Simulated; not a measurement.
# KBRu: one candidate of a structure search, part 3 of 4

The task: take a trial cell of KBRu to zero force and stress.

DFT PBE, scalar-relativistic, plane waves, PAW. Earlier steps stand in the parts before.

## (4) Spin check on a coarse mesh

Input file input.yaml:

```yaml
crystal:
  lattice:
    - [3.8788396606, 0.0, 0.0]
    - [0.0, 3.8788396606, 0.0]
    - [0.0, 0.0, 5.4254729754]
  atoms:
    - { symbol: K, position: [0.0, 0.0, 0.5] }
    - { symbol: B, position: [0.0, 0.0, 0.0] }
    - { symbol: Ru, position: [0.5, 0.5, 0.5], spin: 1.0 }
basis:
  ecutwfc: 420
kpoints:
  mp_grid: { grid: [4, 4, 4] }
hamiltonian:
  xc: pbe
scf:
  occupations: { method: gaussian, width: 0.1 }
  lower_state_search: "off"
output:
  forces: true
  stress: true
  eigenvalues: true
  populations: true
magnetization:
  spin_polarized: true
```

On the command line:

```bash
> dft run input.yaml --threads 1 --pin off --max-ram 2560MiB --backend cpu --events-out ev --progress --plain --runs-dir out
```

Log, shortened:

```text
[...]
SCF converged after 18 iterations
Magnetization: 1.8104 μB (14.9052 up, 13.0948 down)
Absolute magnetization: 2.6320 μB (∫|ρ↑−ρ↓|, with the PAW one-centre terms)
Spin contamination: 0.2585 ħ² per cell (⟨S²⟩ above its minimum at these occupations)
Per-site moments (μB) at R_I (Å): [(0.0191114996006096, 1.1190038011762502), (-0.22901492327376302, 1.1190038011762502), (1.9124554373852574, 1.1313859536975546)]
[...]
--- Band table (eV; the first three rows and the last of 36) ---
  k-point 0 ↑: bands = ["-67.0893", "-37.2623", "-37.1965", "-37.1965", "-24.8131", "-8.3962", "-8.3962", "-8.3858", "-0.6028", "2.6309", "2.9776", "3.0654", "3.9481", "3.9481", "4.6381", "5.7675", "7.1520", "7.1520", "10.9656"]
[...]
--- Löwdin populations: 3 sites ---
  site symbol       q [e]    m [muB]
     0      K      8.3167     0.0376
     1      B      3.3375    -0.4144
     2     Ru     16.1612     2.2147
  spilling = 0.006591 (of n_electrons = 28.000000)
```

It took 3.2 s on 1 thread of Intel Xeon 6975P-C (Granite Rapids), shared host; peak memory 0.41 GiB.

By site:

| atom | moment in the atom's sphere (μB) | Löwdin electrons |
| --- | --- | --- |
| K1 | 0.02 | 8.32 |
| B2 | -0.23 | 3.34 |
| Ru3 | 1.91 | 16.16 |

The Löwdin counts miss 0.18 of the 28 electrons, which the atomic orbitals do not span, so they are no charges.

The same cell is solved with trial moments on Ru. The largest site moment that stays is 1.91 μB and the cell's total 1.81 μB. The workflow keeps spin only above 0.25 μB on a site, so spin is kept from here on.

## (5) Final relaxation

The end of the coarse run is made exact in the group found at a tolerance of 0.06 Å and reduced to its primitive cell.

Input file input.yaml:

```yaml
crystal:
  lattice:
    - [3.8788396606, 0.0, 0.0]
    - [0.0, 3.8788396606, 0.0]
    - [0.0, 0.0, 5.4254729754]
  atoms:
    - { symbol: K, position: [0.0, 0.0, 0.5] }
    - { symbol: B, position: [0.0, 0.0, 0.0], spin: -0.25 }
    - { symbol: Ru, position: [0.5, 0.5, 0.5], spin: 2.1 }
basis:
  ecutwfc: 420
kpoints:
  mp_grid: { grid: [12, 12, 8] }
hamiltonian:
  xc: pbe
scf:
  occupations: { method: gaussian, width: 0.1 }
output:
  forces: true
  stress: true
  eigenvalues: true
  populations: true
  write_density: true
  write_potential: true
  elf: true
  volumetric_format: npy
magnetization:
  spin_polarized: true
relax:
  adjacent_minimum: "off"
  f_tol: 0.01
  max_steps: 80
  cell: { stress_tol: 0.05 }
```

On the command line:

```bash
> dft run input.yaml --threads 1 --pin off --max-ram 2560MiB --backend cpu --events-out ev --progress --plain --runs-dir out
```

Log:

```text
Warning: RAYON_NUM_THREADS=1 ignored (pool sized by the plan → 1); use --threads N
[... 10 set-up lines as earlier in the session ...]
Crystal: 3 atoms, lattice volume = 81.628 Å³
Basis set: ecut = 420 eV, 1587 PW (Γ), exchange–correlation on 54×54×80 points (8 copies of the dense FFT grid, shifted against one another)
Bands: 20, of which v1, the nominal top of the filled ones, is band 14 counted from 1 (13 counted from 0)
[... 1 set-up line as earlier in the session ...]
Space group: P4/mmm (ITA 123), of the structure as read, at distance tolerance 4.3e-5 Å
Magnetic group: BNS 123.339 (UNI 999), of the structure as read, at distance tolerance 4.3e-5 Å
k-points: 140 of 1152
[... 7 set-up lines as earlier in the session ...]
Initial density: superposition of atomic densities (chi_scale 0.1, normalization cell, long waves kept (reshape's long-wave potential 0.00 eV rms))
Starting moments: Σ|m| = 2.35 μB on 2 of 3 sites
[... 2 set-up lines as earlier in the session ...]
SCF iter   1: F=—  HF=-7563.449735 eV  |F-HF|=—  |Δ(HF+E_count)|=         —  Δρ=4.16e-2 (↑3.67e-2 ↓4.16e-2)  dr2=8.65e0  dr2_m=3.80e-2  M=1.957 μB ∫|m|=2.562 μB  β_m=0.30  ethr=3.10e-3  ⟨swp⟩=7.0  Hψ=28879  notcnv=0
Mixer restart at iter 1: flushing history
preconditioner: auto → Kerker (q_TF=auto, 2.283 Å⁻¹)  [metal: Δε(μ)=0.003 eV  Ē_g=8.484 eV  σ=0.100 eV  W_gap=0.02  n_scr=14 (ndim 8)  ℏωp=17.4 eV  f_vac=0.004  D(μ)=4.57/eV (n_scr^D=36)]
spin=Collinear: Kerker preconditioning applied to the charge; magnetization (m = ρ↑ − ρ↓) channel mixes plain (no charge-response kernel on spin).
SCF iter   2: F=—  HF=-7562.099676 eV  |F-HF|=—  |Δ(HF+E_count)|=    1.35e0  Δρ=2.30e-2 (↑1.42e-2 ↓2.30e-2)  dr2=2.15e0  dr2_m=3.56e-2  M=1.976 μB ∫|m|=2.610 μB  β_m=0.43  ethr=3.10e-3  ⟨swp⟩=2.6  Hψ=13270  notcnv=0  defer=242
SCF iter   3: F=—  HF=-7561.606043 eV  |F-HF|=—  |Δ(HF+E_count)|=   4.94e-1  Δρ=7.80e-3 (↑7.80e-3 ↓7.66e-3)  dr2=2.22e-1  dr2_m=1.23e-2  M=1.929 μB ∫|m|=2.614 μB  β_m=0.72  ethr=3.10e-3  ⟨swp⟩=2.6  Hψ=10519  notcnv=0  defer=253
SCF iter   4: F=—  HF=-7561.719762 eV  |F-HF|=—  |Δ(HF+E_count)|=         —  Δρ=3.32e-3 (↑1.79e-3 ↓3.32e-3)  dr2=3.61e-2  dr2_m=1.85e-3  M=1.851 μB ∫|m|=2.554 μB  β_m=0.72  ethr=7.91e-4  ⟨swp⟩=2.2  Hψ=12774  notcnv=0  defer=257
Mixer restart at iter 4: flushing history
SCF iter   5: F=—  HF=-7561.724531 eV  |F-HF|=—  |Δ(HF+E_count)|=   4.77e-3  Δρ=2.50e-3 (↑1.07e-3 ↓2.50e-3)  dr2=1.51e-2  dr2_m=1.14e-3  M=1.838 μB ∫|m|=2.543 μB  β_m=0.64  ethr=1.29e-4  ⟨swp⟩=1.0  Hψ=5674  notcnv=0  defer=257
SCF iter   6: F=—  HF=-7561.725527 eV  |F-HF|=—  |Δ(HF+E_count)|=   9.96e-4  Δρ=1.41e-3 (↑5.47e-4 ↓1.41e-3)  dr2=3.04e-3  dr2_m=3.28e-4  M=1.840 μB ∫|m|=2.553 μB  β_m=0.93  ethr=5.39e-5  ⟨swp⟩=2.3  Hψ=7754  notcnv=0  defer=257
SCF iter   7: F=—  HF=-7561.726400 eV  |F-HF|=—  |Δ(HF+E_count)|=   8.73e-4  Δρ=8.75e-4 (↑4.09e-4 ↓8.75e-4)  dr2=7.02e-4  dr2_m=1.49e-4  M=1.840 μB ∫|m|=2.551 μB  β_m=0.96  ethr=1.08e-5  ⟨swp⟩=2.2  Hψ=10261  notcnv=0  defer=255
SCF iter   8: F=—  HF=-7561.726684 eV  |F-HF|=—  |Δ(HF+E_count)|=   2.84e-4  Δρ=5.31e-4 (↑1.06e-4 ↓5.31e-4)  dr2=3.59e-4  dr2_m=5.58e-5  M=1.845 μB ∫|m|=2.547 μB  β_m=0.98  ethr=2.51e-6  ⟨swp⟩=2.1  Hψ=9134  notcnv=0  defer=251
SCF iter   9: F=—  HF=-7561.726881 eV  |F-HF|=—  |Δ(HF+E_count)|=   1.97e-4  Δρ=3.06e-4 (↑5.52e-5 ↓3.06e-4)  dr2=1.51e-4  dr2_m=1.75e-5  M=1.846 μB ∫|m|=2.541 μB  β_m=0.99  ethr=1.28e-6  ⟨swp⟩=2.6  Hψ=8658  notcnv=0  defer=249
SCF iter  10: F=—  HF=-7561.726901 eV  |F-HF|=—  |Δ(HF+E_count)|=   1.93e-5  Δρ=7.44e-5 (↑3.46e-5 ↓7.44e-5)  dr2=1.60e-5  dr2_m=1.22e-6  M=1.849 μB ∫|m|=2.539 μB  β_m=1.00  ethr=5.41e-7  ⟨swp⟩=2.0  Hψ=7496  notcnv=0  defer=247
SCF iter  11: F=—  HF=-7561.726911 eV  |F-HF|=—  |Δ(HF+E_count)|=   1.04e-5  Δρ=1.67e-5 (↑8.47e-6 ↓1.67e-5)  dr2=9.00e-7  dr2_m=4.38e-8  M=1.849 μB ∫|m|=2.539 μB  β_m=1.00  ethr=5.70e-8  ⟨swp⟩=1.9  Hψ=6770  notcnv=0  defer=245
SCF iter  12: F=—  HF=-7561.726911 eV  |F-HF|=—  |Δ(HF+E_count)|=   1.01e-7  Δρ=7.19e-6 (↑2.85e-6 ↓7.19e-6)  dr2=3.90e-8  dr2_m=1.19e-8  M=1.849 μB ∫|m|=2.538 μB  β_m=1.00  ethr=3.22e-9  ⟨swp⟩=2.4  Hψ=9515  notcnv=0  defer=244
SCF iter  13: F=—  HF=-7561.726911 eV  |F-HF|=—  |Δ(HF+E_count)|=   7.55e-8  Δρ=2.39e-6 (↑9.92e-7 ↓2.39e-6)  dr2=5.59e-9  dr2_m=1.08e-9  M=1.849 μB ∫|m|=2.538 μB  β_m=1.00  ethr=1.39e-10  ⟨swp⟩=2.0  Hψ=9132  notcnv=0  defer=244
iter 14 did not close the SCF: its close was put off until two iterations running show no level that it waits for move by more than its bar (scf_convergence_deferred on its scf_iter line)
SCF iter  14: F=-7561.726911 eV  HF=-7561.726911 eV  |F-HF|=1.02e-8  |Δ(HF+E_count)|=   8.94e-9  Δρ=1.98e-6 (↑4.94e-7 ↓1.98e-6)  dr2=1.26e-8  dr2_m=5.78e-10  M=1.849 μB ∫|m|=2.538 μB  β_m=1.00  ethr=2.00e-11  ⟨swp⟩=8.8  Hψ=33236  notcnv=0
iter 15 did not close the SCF: its close was put off until two iterations running show no level that it waits for move by more than its bar (scf_convergence_deferred on its scf_iter line)
SCF iter  15: F=-7561.726911 eV  HF=-7561.726911 eV  |F-HF|=1.00e-11  |Δ(HF+E_count)|=  3.70e-10  Δρ=1.41e-7 (↑9.69e-8 ↓1.41e-7)  dr2=6.47e-11  dr2_m=2.20e-12  M=1.849 μB ∫|m|=2.538 μB  β_m=1.00  ethr=2.00e-11  ⟨swp⟩=4.7  Hψ=26186  notcnv=0
SCF iter  16: F=-7561.726911 eV  HF=-7561.726911 eV  |F-HF|=4.00e-11  |Δ(HF+E_count)|=  4.37e-11  Δρ=1.50e-7 (↑3.57e-8 ↓1.50e-7)  dr2=5.33e-11  dr2_m=4.10e-12  M=1.849 μB ∫|m|=2.538 μB  ethr=1.00e-12  ⟨swp⟩=4.0  Hψ=23384  notcnv=0
SCF 1 converged in 16 iterations: F = -7561.726911 eV  dr2 = 5.33e-11
relax step   1: F+E_penalty+E_count = -7561.72691127 eV  Δ(F+E_penalty+E_count) = +0.000e0 eV  max|allowed force component| = 6.574e-32 eV/Å  Δτ_max = 0.0000 Å  P = +2.468 GPa  Ω = 81.628 Å³  (16 SCF iters, dr2 threshold 1.00e-7 eV, accepted)
[... from here on, the SCF cycles and remarks between the steps are left out ...]
relax step   2: F+E_penalty+E_count = -7561.82407269 eV  Δ(F+E_penalty+E_count) = -9.716e-2 eV  max|allowed force component| = 2.369e-28 eV/Å  Δτ_max = 0.0000 Å  P = +1.251 GPa  Ω = 88.558 Å³  energy of the carried Pulay correction = -1.035e-3 eV  (10 SCF iters, dr2 threshold 3.00e-7 eV, accepted)
relax step   3: F+E_penalty+E_count = -7561.87142318 eV  Δ(F+E_penalty+E_count) = -4.735e-2 eV  max|allowed force component| = 2.513e-29 eV/Å  Δτ_max = 0.0000 Å  P = +0.525 GPa  Ω = 96.682 Å³  energy of the carried Pulay correction = -2.158e-3 eV  (11 SCF iters, dr2 threshold 3.00e-7 eV, accepted)
relax step   4: F+E_penalty+E_count = -7561.86971318 eV  Δ(F+E_penalty+E_count) = +1.710e-3 eV  max|allowed force component| = 1.699e-29 eV/Å  Δτ_max = 0.0000 Å  P = -0.342 GPa  Ω = 106.429 Å³  energy of the carried Pulay correction = -3.353e-3 eV  (10 SCF iters, dr2 threshold 3.00e-7 eV, rejected (line search))
relax step   5: F+E_penalty+E_count = -7561.88155940 eV  Δ(F+E_penalty+E_count) = -1.014e-2 eV  max|allowed force component| = 2.383e-31 eV/Å  Δτ_max = 0.0000 Å  P = +0.044 GPa  Ω = 102.070 Å³  energy of the carried Pulay correction = -2.846e-3 eV  (13 SCF iters, accepted)
relax step   6: F+E_penalty+E_count = -7561.88156754 eV  Δ(F+E_penalty+E_count) = -8.132e-6 eV  max|allowed force component| = 4.214e-29 eV/Å  Δτ_max = 0.0000 Å  P = -0.000 GPa  Ω = 102.577 Å³  energy of the carried Pulay correction = -2.911e-3 eV  (10 SCF iters, dr2 threshold 9.61e-9 eV, accepted)
relax step   7: F+E_penalty+E_count = -7561.89235815 eV  Δ(F+E_penalty+E_count) = -1.079e-2 eV  max|allowed force component| = 4.214e-29 eV/Å  Δτ_max = 0.0000 Å  P = +0.189 GPa  Ω = 102.577 Å³  stress off target by 2.42e-1 GPa  SCF on the basis re-selected at this cell (its energy is not comparable with the rows above)  (14 SCF iters)
relax step   8: F+E_penalty+E_count = -7561.89390001 eV  Δ(F+E_penalty+E_count) = -1.542e-3 eV  max|allowed force component| = 8.423e-30 eV/Å  Δτ_max = 0.0000 Å  P = +0.065 GPa  Ω = 104.781 Å³  energy of the carried Pulay correction = -3.465e-4 eV  (9 SCF iters, dr2 threshold 1.46e-7 eV, accepted)
relax step   9: F+E_penalty+E_count = -7561.89394998 eV  Δ(F+E_penalty+E_count) = -4.997e-5 eV  max|allowed force component| = 1.643e-32 eV/Å  Δτ_max = 0.0000 Å  P = +0.004 GPa  Ω = 105.949 Å³  energy of the carried Pulay correction = -5.556e-4 eV  (10 SCF iters, dr2 threshold 1.47e-8 eV, accepted)
relax step  10: F+E_penalty+E_count = -7561.89443936 eV  Δ(F+E_penalty+E_count) = -4.894e-4 eV  max|allowed force component| = 8.423e-30 eV/Å  Δτ_max = 0.0000 Å  P = -0.003 GPa  Ω = 105.949 Å³  stress off target by 4.90e-3 GPa  SCF on the basis re-selected at this cell (its energy is not comparable with the rows above)  (9 SCF iters)
basis re-selected at this cell: Δ(F+E_penalty+E_count) = -4.894e-4 eV, ΔP = -0.006 GPa vs the last step (what re-selecting the basis moved, of the pressure what is left beyond the Pulay correction that the steps carried, after the strain that the cell walked since its last selection, with what the two solves' SCF thresholds leave and, on support functions, any second-order correction that the steps lacked; it is no measure of the basis error at this ecutwfc). This SCF's stress stands 4.90e-3 GPa from its target on what of the cell is left free (relax.cell.stress_tol is 5.00e-2 GPa) and its largest allowed force component is 8.42e-30 eV/Å (relax.f_tol is 1.00e-2 eV/Å): within both
SCF converged after 9 iterations
Magnetization: 1.9624 μB (14.9812 up, 13.0188 down)
Absolute magnetization: 3.4469 μB (∫|ρ↑−ρ↓|, with the PAW one-centre terms)
Spin contamination: 0.5397 ħ² per cell (⟨S²⟩ above its minimum at these occupations)
Per-site moments (μB) at R_I (Å): [(0.00583596792337164, 1.1681406060693815), (-0.44456696712022675, 1.1681406060693815), (2.372342939781707, 1.261556647164724)]
Free energy (F): -7561.894439 eV
Harris-Foulkes:  -7561.894439 eV  (|F-HF|=7.28e-12)
Internal energy: -7561.873752 eV  (E = F + TS)
E sigma→0 (E₀):  -7561.884096 eV
Entropy (-TS):   -0.020687 eV (-6.896 meV/atom)
Fermi energy:    3.209715 eV
--- Per-component energies (eV) ---
  E_band       = -468.451083
  E_kinetic    = 801.451003
  E_local      = -3682.307468  (includes V_loc(G=0)·N_el)
  E_nonlocal   = 381.947561
  E_hartree    = 1358.554394
  E_xc         = -347.203164
  E_vxc        = -427.637967  (∫ρ·V_xc dr)
  E_paw        = -4324.945672  (= ΣΔE_a)
  E_vpaw       = -259.012986  (= ΣTr[D̂ρ^β])
  E_aug_tail   = -0.000182  (compensation charges beyond the density's cutoff)
  E_ewald      = -1749.370225
  E_smearing   = -0.020687  (= −TS)
  E_closure    = 0.000000  (closes the sum)
  Σ components = -7561.894439   (vs F -7561.894439, Δ=0.00e0)
--- Forces (eV/Å), atoms counted from 1 ---
  atom   1  K      0.00000000     0.00000000     0.00000000
  atom   2  B     -0.00000000     0.00000000     0.00000000
  atom   3  Ru     0.00000000     0.00000000     0.00000000
  max |Σ_I F_I| component: 1.26e-29 eV/Å
--- Stress (GPa, compression-positive) ---
       -0.001314       0.000000       0.000000
        0.000000      -0.001314       0.000000
        0.000000       0.000000      -0.004898
  P = ⅓ Tr σ = -0.0025 GPa (-0.025 kbar)
--- Band table (eV; the first three rows and the last of 280) ---
  k-point 0 ↑: bands = ["-69.3280", "-39.4801", "-39.4185", "-39.4185", "-26.9058", "-10.4713", "-10.4713", "-10.4470", "-2.0902", "0.9009", "1.0208", "1.2272", "1.8738", "1.8738", "2.1432", "3.9838", "4.8357", "4.8357", "8.1732", "8.9528"]
  k-point 1 ↑: bands = ["-69.3280", "-39.4801", "-39.4185", "-39.4185", "-26.9058", "-10.4712", "-10.4712", "-10.4501", "-2.0348", "0.8881", "1.0210", "1.2283", "1.8667", "1.8667", "2.0616", "4.0130", "4.8383", "4.8383", "7.7915", "8.9822"]
  k-point 2 ↑: bands = ["-69.3280", "-39.4801", "-39.4185", "-39.4185", "-26.9057", "-10.4709", "-10.4709", "-10.4575", "-1.8898", "0.8442", "1.0214", "1.2312", "1.8498", "1.8498", "1.8600", "4.1251", "4.8443", "4.8443", "7.1014", "9.0620"]
  k-point 139 ↓: bands = ["-67.7420", "-37.7512", "-37.7512", "-37.7041", "-26.8915", "-10.5375", "-10.5375", "-10.4924", "-1.8568", "2.1999", "2.1999", "2.6894", "3.2761", "3.5786", "3.7899", "3.8949", "3.8949", "4.5400", "6.4750", "6.4750"]
--- Relaxed structure (8 steps of the walk, 7 accepted, 2 SCFs on fresh bases) ---
  F+E_penalty+E_count = -7561.89443936 eV   max|allowed force component| = 8.423e-30 eV/Å   (the final SCF, on the basis selected at the relaxed cell)
  cell:  # Å, volume = 105.9490 Å³
    - [4.325116412417652, -2.1526424798133632e-33, 0.0]
    - [-2.0665367806208287e-33, 4.325116412417652, 0.0]
    - [0.0, 0.0, 5.6637120294273045]
  atoms:
    - { symbol: K, position: [1.47139953298903e-33, -4.5967092928172937e-35, 0.5] }
    - { symbol: B, position: [2.789704725569088e-35, -1.3314940630915184e-34, 0.0] }
    - { symbol: Ru, position: [0.5, 0.5, 0.5] }
--- Löwdin populations: 3 sites ---
  site symbol       q [e]    m [muB]
     0      K      8.4052     0.0204
     1      B      3.3132    -0.7677
     2     Ru     16.1662     2.7337
  spilling = 0.004122 (of n_electrons = 28.000000)
```

Wall time 3.3 min (1 thread of Intel Xeon 6975P-C (Granite Rapids), shared host); peak memory 0.78 GiB.

Relaxation path:

| step | E - E(step 1) (eV/cell) | largest force component (eV/Å) | pressure (GPa) | volume (Å³) |
| --- | --- | --- | --- | --- |
| 1 | 0.0000 | 0.0000 | 2.47 | 81.63 |
| 2 | -0.0972 | 0.0000 | 1.25 | 88.56 |
| 3 | -0.1445 | 0.0000 | 0.52 | 96.68 |
| 4 | -0.1428 | 0.0000 | -0.34 | 106.43 |
| 5 | -0.1546 | 0.0000 | 0.04 | 102.07 |
| 6 | -0.1547 | 0.0000 | 0.00 | 102.58 |
| 7 | -0.1654 | 0.0000 | 0.19 | 102.58 |
| 8 | -0.1670 | 0.0000 | 0.06 | 104.78 |
| 9 | -0.1670 | 0.0000 | 0.00 | 105.95 |
| 10 | -0.1675 | 0.0000 | 0.00 | 105.95 |

Step 1 is the start. Steps 7, 10 each repeat the geometry before them on a plane-wave basis chosen anew, so the energy can jump there without any move. Step 4 was tried and not accepted.

|  | before | after | change |
| --- | --- | --- | --- |
| a (Å) | 3.879 | 4.325 | +11.5 % |
| b (Å) | 3.879 | 4.325 | +11.5 % |
| c (Å) | 5.425 | 5.664 | +4.4 % |
| volume (Å³/atom) | 27.21 | 35.32 | +29.8 % |
| shortest distance (Å) | 2.713 | 2.832 | +4.4 % |
| space group (0.01 Å) | P4/mmm | P4/mmm | same |

Forces and stress were held to the start's 16 operations: a distortion of lower symmetry was not tested.

Site by site:

| atom | moment in the atom's sphere (μB) | Löwdin electrons |
| --- | --- | --- |
| K1 | 0.01 | 8.41 |
| B2 | -0.44 | 3.31 |
| Ru3 | 2.37 | 16.17 |

Density in a lattice plane of the grid's cell (edges 4.33 and 5.66 Å, at 1.000 of the third edge), which holds K and B.

Ten even steps from ' ' (0.02 e/Å³) to '@' (4.17 e/Å³):
```
......                          ....
....                              ..
                                    
                                    
                                    
                                    
::....                          ....
**++--..                      ..--++
@@@@**--..                  ..--**@@
@@@@##--..                  ..--##@@
@@@@**--..                  ..--**@@
**++--..                      ..--++
::....                          ....
                                    
                                    
                                    
                                    
....                              ..
......                          ....
    ..                          ..  
```
Columns run along the first of these edges and rows up along the second, over one cell in 18 and 20 even steps from the bottom left corner. Atoms in the plane (fractional): K at (0.00, 0.50), B at (0.00, 0.00).

ELF in the same plane.

Ten even steps from '0' (0.00) to '9' (0.92):
```
358997420002479985
999997310001379999
999975210001257999
665532110001123556
111000011111000011
321100001110000112
887410001110001478
999841001110014899
789962001110026998
679972001110027997
789962001110026998
999841001110014899
887410001110001478
321100001110000112
111000011111000011
665532110001123556
999975210001257999
999997310001379999
358997420002479985
016998520002589961
```
Columns run along the first of these edges and rows up along the second, over one cell in 18 and 20 even steps from the bottom left corner. Atoms in the plane (fractional): K at (0.00, 0.50), B at (0.00, 0.00).

Both are smooth fields of the valence electrons: close to the nuclei they are not physical.

Spin density (up less down) in a lattice plane of the grid's cell (edges 4.33 and 5.66 Å, at 1.000 of the third edge), which holds K and B.

Ten even steps from '0' (-0.17 e/Å³) to '9' (0.01 e/Å³):
```
223678999999987632
014678999999987641
446788999999988764
677888999999988877
888889999999998888
999999999999999999
999999999999999999
999999999999999999
999999999999999999
999999999999999999
999999999999999999
999999999999999999
999999999999999999
999999999999999999
888889999999998888
677888999999988877
446788999999988764
014678999999987641
223678999999987632
865678999999987656
```
Columns run along the first of these edges and rows up along the second, over one cell in 18 and 20 even steps from the bottom left corner. Atoms in the plane (fractional): K at (0.00, 0.50), B at (0.00, 0.00).

Maxima of ELF outside the ion cores: 0.93 beside B, off the lines to its neighbours, 0.7 Å from B.

## (6) A run with other settings

Input file input.yaml:

```yaml
crystal:
  lattice:
    - [4.3251164124, 0.0, 0.0]
    - [0.0, 4.3251164124, 0.0]
    - [0.0, 0.0, 5.6637120294]
  atoms:
    - { symbol: K, position: [0.0, 0.0, 0.5] }
    - { symbol: B, position: [0.0, 0.0, 0.0], spin: -0.25 }
    - { symbol: Ru, position: [0.5, 0.5, 0.5], spin: 2.1 }
basis:
  ecutwfc: 420
kpoints:
  mp_grid: { grid: [12, 12, 8] }
hamiltonian:
  xc: pbe
scf:
  occupations: { method: gaussian, width: 0.1 }
  max_iter: 50
output:
  forces: true
  eigenvalues: true
  stress: true
magnetization:
  spin_polarized: true
  initial_magnetization: 40
```

On the command line:

```bash
> dft run input.yaml --threads 1 --pin off --max-ram 2560MiB --backend cpu --events-out ev --progress --plain --runs-dir out
```

Log, shortened:

```text
Warning: where an SCF of this run starts from atoms to list the orders of its open shells, K (site 0, from 0) starts with 1.00 μB on its 4s shell, in the place of the 38.15 μB that the deck gives it: its open shells can hold no more by Hund's first rule. To start from spheres of the given [...]
Warning: RAYON_NUM_THREADS=1 ignored (pool sized by the plan → 1); use --threads N
[...]
[... 3 set-up lines as earlier in the session ...]
[...]
Free energy (F): -7561.894439 eV
[...]
E sigma→0 (E₀):  -7561.884096 eV
Entropy (-TS):   -0.020687 eV (-6.896 meV/atom)
Fermi energy:    3.209721 eV
[...]
--- Forces (eV/Å), atoms counted from 1 ---
  atom   1  K     -0.00000000    -0.00000000     0.00000000
  atom   2  B     -0.00000000     0.00000000     0.00000000
  atom   3  Ru     0.00000000     0.00000000     0.00000000
[...]
--- Stress (GPa, compression-positive) ---
       -0.001239       0.000000       0.000000
        0.000000      -0.001239       0.000000
        0.000000       0.000000      -0.004972
  P = ⅓ Tr σ = -0.0025 GPa (-0.025 kbar)
--- Band table (eV; the first three rows and the last of 280) ---
[...]
```

It took 56 s on 1 thread of Intel Xeon 6975P-C (Granite Rapids), shared host; peak memory 1 GiB.

(Part 3 of 4 ends here.)
